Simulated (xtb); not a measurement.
# GFN1-xTB run of GaHBr2 (SMILES [Br][GaH][Br]), part 2 of 2

xtb 6.7.1.

## (3) The doublet cation, same level

coord reads:

```
$coord
     -3.905496981764      0.089573018307     -1.151032182510  br
      0.247176177101      0.309159193989     -0.067274250037  ga
      1.930355236305     -3.246360509495      1.662203099221  br
      1.832845368275      2.733488839271     -0.482069134392  h
$end
```

Run with:

```bash
$ xtb coord --grad -c 1 -u 1 --gfn 1 -P 1 > run.log
```

The log of the run:

```text
* xtb version 6.7.1
   ID    Z sym.   atoms
    1   35 br     1, 3
    2   31 ga     2
    3    1 h      4

           -------------------------------------------------
          |                Calculation Setup                |
           -------------------------------------------------

          program call               : xtb coord --grad -c 1 -u 1 --gfn 1 -P 1
          coordinate file            : coord
          omp threads                :                     1

           -------------------------------------------------
          |                 G F N 1 - x T B                 |
           -------------------------------------------------

      * Hamiltonian:
        H0-scaling (s, p, d)           1.850000    2.250000    2.000000
        zeta-weighting                 0.000000
      * Dispersion:
        s8                             2.400000
        a1                             0.630000
        a2                             5.000000
        s9                             0.000000
      * Repulsion:
        kExp                           1.500000
        rExp                           1.000000
      * Coulomb:
        alpha                          2.000000
        third order                    atomic
        anisotropic                    false
      * Halogen bond correction:
        rad-scale                      1.300000
        damping                        0.440000

          ...................................................
          :                      SETUP                      :
          :.................................................:
          :  # basis functions                  32          :
          :  # atomic orbitals                  29          :
          :  # shells                           11          :
          :  # electrons                        17          :
          :  # halogen bonds                     0          :
          :  max. iterations                   250          :
          :  Hamiltonian                  GFN1-xTB          :
          :  restarted?                      false          :
          :  GBSA solvation                  false          :
          :  PC potential                    false          :
          :  electronic temp.          300.0000000     K    :
          :  accuracy                    1.0000000          :
          :  -> integral cutoff          0.2500000E+02      :
          :  -> integral neglect         0.1000000E-07      :
          :  -> SCF convergence          0.1000000E-05 Eh   :
          :  -> wf. convergence          0.2000000E-04 e    :
          :  Broyden damping             0.4000000          :
          :  net charge                          1          :
          :  unpaired electrons                  1          :
          ...................................................

 iter      E             dE          RMSdq      gap      omega  full diag
   1     -9.0801780 -0.908018E+01  0.552E+00    5.61       0.0  T
   2     -8.9988721  0.813060E-01  0.593E+00    4.88       1.0  T
   3     -9.2079290 -0.209057E+00  0.201E+00    5.72       1.0  T
   4     -9.2093049 -0.137587E-02  0.123E+00    5.70       1.0  T
   5     -9.2185446 -0.923975E-02  0.510E-01    5.69       1.0  T
   6     -9.2192479 -0.703255E-03  0.404E-01    5.69       1.0  T
   7     -9.2196619 -0.413982E-03  0.349E-01    5.69       1.0  T
   8     -9.2205318 -0.869986E-03  0.642E-02    5.69       1.0  T
   9     -9.2205599 -0.280358E-04  0.144E-02    5.69       3.5  T
  10     -9.2205582  0.170528E-05  0.178E-02    5.69       2.8  T
  11     -9.2205601 -0.191427E-05  0.266E-03    5.69      18.8  T
  12     -9.2205601 -0.331215E-07  0.149E-03    5.69      33.7  T
  13     -9.2205601 -0.146840E-07  0.164E-05    5.69    3048.5  T
  14     -9.2205601 -0.214762E-11  0.264E-06    5.69   18934.9  T

   *** convergence criteria satisfied after 14 iterations ***

         #    Occupation            Energy/Eh            Energy/eV
      -------------------------------------------------------------
         1        2.0000           -0.9700858             -26.3974
       ...           ...                  ...                  ...
         3        2.0000           -0.7907008             -21.5161
         4        2.0000           -0.7157653             -19.4770
         5        2.0000           -0.7122263             -19.3807
         6        2.0000           -0.7050530             -19.1855
         7        2.0000           -0.6994037             -19.0317
         8        1.8505           -0.6895648             -18.7640
         9        1.1495           -0.6862609             -18.6741 (HOMO)
        10                         -0.4770229             -12.9805 (LUMO)
        11                         -0.4225367             -11.4978
        12                         -0.3668648              -9.9829
        13                         -0.3630724              -9.8797
        14                         -0.3622885              -9.8584
       ...                                ...                  ...
        29                          0.7957826              21.6543
      -------------------------------------------------------------
                  HL-Gap            0.2092380 Eh            5.6937 eV
             Fermi-level           -0.6347774 Eh          -17.2732 eV

 SCC (total)                   0 d,  0 h,  0 min,  0.008 sec
 SCC setup                      ...        0 min,  0.000 sec (  1.030%)
 Dispersion                     ...        0 min,  0.000 sec (  0.265%)
 classical contributions        ...        0 min,  0.000 sec (  0.199%)
 integral evaluation            ...        0 min,  0.002 sec ( 23.604%)
 iterations                     ...        0 min,  0.003 sec ( 37.437%)
 molecular gradient             ...        0 min,  0.003 sec ( 35.615%)
 printout                       ...        0 min,  0.000 sec (  1.685%)

         :::::::::::::::::::::::::::::::::::::::::::::::::::::
         ::                     SUMMARY                     ::
         :::::::::::::::::::::::::::::::::::::::::::::::::::::
         :: total energy              -9.185504319938 Eh    ::
         :: gradient norm              0.038937186230 Eh/a0 ::
         :: HOMO-LUMO gap              5.693656344178 eV    ::
         ::.................................................::
         :: SCC energy                -9.220560128768 Eh    ::
         :: -> electrostatic           0.109967031805 Eh    ::
         :: repulsion energy           0.036366232397 Eh    ::
         :: dispersion energy         -0.001310423567 Eh    ::
         :: halogen bond corr.         0.000000000000 Eh    ::
         :: add. restraining           0.000000000000 Eh    ::
         :: total charge               1.000000000000 e     ::
         :::::::::::::::::::::::::::::::::::::::::::::::::::::

           -------------------------------------------------
          |                Property Printout                |
           -------------------------------------------------

    * Orbital Energies and Occupations

         #    Occupation            Energy/Eh            Energy/eV
      -------------------------------------------------------------
         1        2.0000           -0.9700858             -26.3974
         2        2.0000           -0.9685351             -26.3552
         3        2.0000           -0.7907008             -21.5161
         4        2.0000           -0.7157653             -19.4770
         5        2.0000           -0.7122263             -19.3807
         6        2.0000           -0.7050530             -19.1855
         7        2.0000           -0.6994037             -19.0317
         8        1.8505           -0.6895648             -18.7640
         9        1.1495           -0.6862609             -18.6741 (HOMO)
        10                         -0.4770229             -12.9805 (LUMO)
        11                         -0.4225367             -11.4978
        12                         -0.3668648              -9.9829
        13                         -0.3630724              -9.8797
        14                         -0.3622885              -9.8584
        15                         -0.3545035              -9.6465
        16                         -0.3517296              -9.5710
        17                         -0.3453660              -9.3979
        18                         -0.3407372              -9.2719
        19                         -0.3310295              -9.0078
        20                         -0.3012626              -8.1978
       ...                                ...                  ...
        29                          0.7957826              21.6543
      -------------------------------------------------------------
                  HL-Gap            0.2092380 Eh            5.6937 eV
             Fermi-level           -0.6347774 Eh          -17.2732 eV

  Mulliken/CM5 charges         n(s)   n(p)   n(d)
     1br    0.11449  0.14130   1.923  4.972 -0.009
     2ga    0.63113  0.51978   1.121  0.844  0.404
     3br    0.11448  0.14131   1.923  4.972 -0.009
     4h     0.13989  0.19761   0.860  0.000  0.000

Wiberg/Mayer (AO) data.
largest (>0.10) Wiberg bond orders for each atom

 ---------------------------------------------------------------------------
     #   Z sym  total        # sym  WBO       # sym  WBO       # sym  WBO
 ---------------------------------------------------------------------------
     1  35 br   1.449 --     2 ga   1.192     3 br   0.169
     2  31 ga   3.052 --     3 br   1.192     1 br   1.192     4 h    0.669
     3  35 br   1.449 --     2 ga   1.192     1 br   0.169
     4   1 h    0.845 --     2 ga   0.669
 ---------------------------------------------------------------------------

Topologies differ in total number of bonds
Writing topology from bond orders to xtbtopo.mol

 dipole moment from electron density (au)
     X       Y       Z
   0.5918   0.8361  -0.1574  total (Debye):    2.634

           -------------------------------------------------
          | TOTAL ENERGY               -9.185504319938 Eh   |
          | GRADIENT NORM               0.038937186230 Eh/α |
          | HOMO-LUMO GAP               5.693656344178 eV   |
           -------------------------------------------------

------------------------------------------------------------------------
------------------------------------------------------------------------
 total:
 * wall-time:     0 d,  0 h,  0 min,  0.015 sec
 *  cpu-time:     0 d,  0 h,  0 min,  0.015 sec
 * ratio c/w:     1.000 speedup
 SCF:
 * wall-time:     0 d,  0 h,  0 min,  0.008 sec
 *  cpu-time:     0 d,  0 h,  0 min,  0.008 sec
 * ratio c/w:     1.000 speedup
```

Standard error:

```text
normal termination of xtb
```

It took 0.038 s on 1 thread of Intel Xeon Platinum 8259CL at 2.50GHz (Skylake/Cascade Lake), shared host.

## (4) Outcome

This closing draws on all 2 parts.

Level: GFN1-xTB.

| quantity | value |
| --- | --- |
| singlet GaHBr2: total energy | -9.74644 Eh |
| singlet GaHBr2: dipole moment | 2.26 D |
| singlet GaHBr2: HOMO energy | -11.86 eV |
| singlet GaHBr2: LUMO energy | -6.25 eV |
| singlet GaHBr2: HOMO–LUMO gap | 5.61 eV |
| singlet GaHBr2: dispersion energy | -3.44 kJ/mol |
| singlet GaHBr2: largest force on an atom | 1.537 eV/Å |
| doublet cation: total energy | -9.18550 Eh |
| doublet cation: HOMO energy (partly filled) | -18.67 eV |
| doublet cation: LUMO energy | -12.98 eV |
| doublet cation: dispersion energy | -3.44 kJ/mol |
| doublet cation: largest force on an atom | 1.226 eV/Å |
| vertical ionisation energy (to the doublet cation) | 15.264 eV |

Removing an electron at fixed nuclei costs 15.26 eV (1473 kJ/mol). The largest force (singlet GaHBr2) is 1.54 eV/Å: the shape isn't a stationary point for this species at this level. xTB total energies overstate such differences by several eV unless an empirical shift is taken off; none is applied here. Mulliken charges (doublet cation) run from +0.11 on Br3 to +0.63 on Ga2.
